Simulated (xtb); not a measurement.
**GFN1-xTB run of SnSi2H8 (SMILES [SiH3][SnH2][SiH3])**

What is the energy change on altering one bond length of SnSi2H8 at GFN1-xTB? 

Program for the calculation: xtb 6.7.1.

12 further runs of the same task are left out: 12 set aside as unsound or not needed.

**1. The molecule**

The species is SnSi2H8 (11 atoms), meant as a singlet with charge 0. SMILES: `[SiH3][SnH2][SiH3]`. Geometry: relaxed at PBE0-D4/def2-TZVP.

Bond lengths: Si1–Sn2 2.563 Å, Sn2–Si3 2.563 Å, Si1–H4 1.487 Å, Si1–H5 1.487 Å, Si1–H6 1.487 Å, Sn2–H7 1.711 Å, Sn2–H8 1.711 Å, Si3–H9 1.487 Å, Si3–H10 1.487 Å, Si3–H11 1.487 Å. Some angles: Si1–Sn2–Si3 111.1°, Si1–Sn2–H7 109.6°, Si1–Sn2–H8 109.6°, Si3–Sn2–H7 109.6°, Si3–Sn2–H8 109.6°, Sn2–Si1–H4 111.0°, Sn2–Si1–H5 109.8°, Sn2–Si1–H6 109.8°, Sn2–Si3–H9 109.8°, Sn2–Si3–H10 109.8°.

**2. Energy and forces at GFN1-xTB**

File geom.xyz:

```xyz
11

Si    -1.65670     1.16500    -0.71020
Sn    -0.43080    -0.93500     0.09860
Si     2.02200    -0.42290     0.63560
H     -3.08160     0.86730    -1.01480
H     -1.00400     1.68800    -1.93960
H     -1.60190     2.21680     0.33940
H     -1.20690    -1.55200     1.49260
H     -0.51400    -2.14770    -1.10520
H      2.70640     0.09650    -0.57800
H      2.09970     0.61040     1.70200
H      2.73300    -1.64370     1.10000
```

On the command line:

```console
$ xtb geom.xyz --gfn 1 --grad > xtb.out
```

The log of the run:

```text
* xtb version 6.7.1
[...]
          :  # basis functions                  46          :
[...]
          :  # electrons                        20          :
[...]
          :  Hamiltonian                  GFN1-xTB          :
[...]
          :  net charge                          0          :
          :  unpaired electrons                  0          :
[...]
   *** convergence criteria satisfied after 10 iterations ***
[...]
         ::                     SUMMARY                     ::
         :::::::::::::::::::::::::::::::::::::::::::::::::::::
         :: total energy             -10.507311684566 Eh    ::
         :: gradient norm              0.029093462481 Eh/a0 ::
         :: HOMO-LUMO gap              4.325134083121 eV    ::
         ::.................................................::
         :: SCC energy               -10.565339556761 Eh    ::
         :: -> electrostatic           0.009306810090 Eh    ::
         :: repulsion energy           0.061825727799 Eh    ::
         :: dispersion energy         -0.003797855603 Eh    ::
         :: halogen bond corr.         0.000000000000 Eh    ::
         :: add. restraining           0.000000000000 Eh    ::
         :: total charge               0.000000000000 e     ::
         :::::::::::::::::::::::::::::::::::::::::::::::::::::
[...]
        10        2.0000           -0.4044604             -11.0059 (HOMO)
        11                         -0.2455146              -6.6808 (LUMO)
[...]
     #   Z sym  total        # sym  WBO       # sym  WBO       # sym  WBO
 ---------------------------------------------------------------------------
     1  14 Si   3.859 --     6 H    0.934     5 H    0.934     4 H    0.932
                             2 Sn   0.701     3 Si   0.165
     2  50 Sn   2.968 --     8 H    0.752     7 H    0.752     3 Si   0.701
                             1 Si   0.701
     3  14 Si   3.859 --    10 H    0.934     9 H    0.934    11 H    0.932
                             2 Sn   0.701     1 Si   0.165
     4   1 H    0.977 --     1 Si   0.932
     5   1 H    0.990 --     1 Si   0.934
     6   1 H    0.990 --     1 Si   0.934
     7   1 H    0.999 --     2 Sn   0.752
     8   1 H    0.999 --     2 Sn   0.752
     9   1 H    0.990 --     3 Si   0.934
    10   1 H    0.990 --     3 Si   0.934
[...]
          | TOTAL ENERGY              -10.507311684566 Eh   |
          | GRADIENT NORM               0.029093462481 Eh/α |
          | HOMO-LUMO GAP               4.325134083121 eV   |
           -------------------------------------------------
[...]
```

Standard error:

```text
normal termination of xtb
```

Run time: 0.055 s. Hardware: 1 thread of Intel Xeon Platinum 8259CL at 2.50GHz (Skylake/Cascade Lake), shared host.

**3. The distorted shape**

File .CHRG:

```
0
```

File .UHF:

```
0
```

File start.xyz:

```xyz
11

Si    -1.615102     1.771322    -0.108328
Sn    -0.389202    -0.328678     0.700472
Si     2.063598     0.183422     1.237472
H     -3.040002     1.473622    -0.412928
H     -0.962402     2.294322    -1.337728
H     -1.560302     2.823122     0.941272
H     -1.165302    -0.945678     2.094472
H     -0.514000    -2.147700    -1.105200
H      2.747998     0.702822     0.023872
H      2.141298     1.216722     2.303872
H      2.774598    -1.037378     1.701872
```

On the command line:

```console
$ xtb start.xyz --gfn 1 --grad --parallel 1 > xtb.out
```

The log of the run:

```text
* xtb version 6.7.1
[...]
          :  # basis functions                  46          :
[...]
          :  # electrons                        20          :
[...]
          :  Hamiltonian                  GFN1-xTB          :
[...]
          :  net charge                          0          :
          :  unpaired electrons                  0          :
[...]
   *** convergence criteria satisfied after 10 iterations ***
[...]
         ::                     SUMMARY                     ::
         :::::::::::::::::::::::::::::::::::::::::::::::::::::
         :: total energy             -10.435760305135 Eh    ::
         :: gradient norm              0.073655244519 Eh/a0 ::
         :: HOMO-LUMO gap              2.873983296584 eV    ::
         ::.................................................::
         :: SCC energy               -10.490321889080 Eh    ::
         :: -> electrostatic           0.011332850930 Eh    ::
         :: repulsion energy           0.058616140039 Eh    ::
         :: dispersion energy         -0.004054556094 Eh    ::
         :: halogen bond corr.         0.000000000000 Eh    ::
         :: add. restraining           0.000000000000 Eh    ::
         :: total charge              -0.000000000000 e     ::
         :::::::::::::::::::::::::::::::::::::::::::::::::::::
[...]
        10        2.0000           -0.4084631             -11.1148 (HOMO)
        11                         -0.3028462              -8.2409 (LUMO)
[...]
     #   Z sym  total        # sym  WBO       # sym  WBO       # sym  WBO
 ---------------------------------------------------------------------------
     1  14 Si   3.879 --     5 H    0.931     4 H    0.930     6 H    0.925
                             2 Sn   0.685     3 Si   0.183     8 H    0.118
     2  50 Sn   2.884 --     7 H    0.760     8 H    0.697     3 Si   0.685
                             1 Si   0.685
     3  14 Si   3.879 --     9 H    0.931    11 H    0.930    10 H    0.925
                             2 Sn   0.685     1 Si   0.183     8 H    0.118
     4   1 H    0.976 --     1 Si   0.930
     5   1 H    0.991 --     1 Si   0.931
     6   1 H    0.979 --     1 Si   0.925
     7   1 H    1.000 --     2 Sn   0.760
     8   1 H    0.962 --     2 Sn   0.697     1 Si   0.118     3 Si   0.118
     9   1 H    0.991 --     3 Si   0.931
    10   1 H    0.979 --     3 Si   0.925
[...]
          | TOTAL ENERGY              -10.435760305135 Eh   |
          | GRADIENT NORM               0.073655244519 Eh/α |
          | HOMO-LUMO GAP               2.873983296584 eV   |
           -------------------------------------------------
[...]
```

Standard error:

```text
normal termination of xtb
```

Wall time 0.055 s (1 thread of Intel Xeon Platinum 8259CL at 2.50GHz (Skylake/Cascade Lake), shared host).

**4. Summary of results**

Level: GFN1-xTB.

| quantity | value |
| --- | --- |
| first shape: total energy | -10.50731 Eh |
| first shape: dipole moment | 0.69 D |
| first shape: HOMO energy | -11.01 eV |
| first shape: LUMO energy | -6.68 eV |
| first shape: HOMO–LUMO gap | 4.33 eV |
| first shape: dispersion energy | -9.97 kJ/mol |
| first shape: largest force on an atom | 0.557 eV/Å |
| distorted shape: total energy | -10.43576 Eh |
| distorted shape: dipole moment | 2.55 D |
| distorted shape: HOMO energy | -11.11 eV |
| distorted shape: LUMO energy | -8.24 eV |
| distorted shape: HOMO–LUMO gap | 2.87 eV |
| distorted shape: dispersion energy | -10.65 kJ/mol |
| distorted shape: largest force on an atom | 2.599 eV/Å |
| energy change with the Sn2–H8 bond stretched from 1.711 to 2.566 Å | 1.947 eV |

With the Sn2–H8 bond stretched from 1.711 to 2.566 Å the energy rises by 1.95 eV (188 kJ/mol). The first shape isn't relaxed at this level, so the change isn't measured from a minimum. The largest force (first shape) is 0.56 eV/Å: the shape isn't a stationary point for this species at this level. Mulliken charges (first shape) run from -0.10 on Sn2 to +0.26 on Si1. Mulliken charges (distorted shape) run from -0.10 on H8 to +0.27 on Si1.
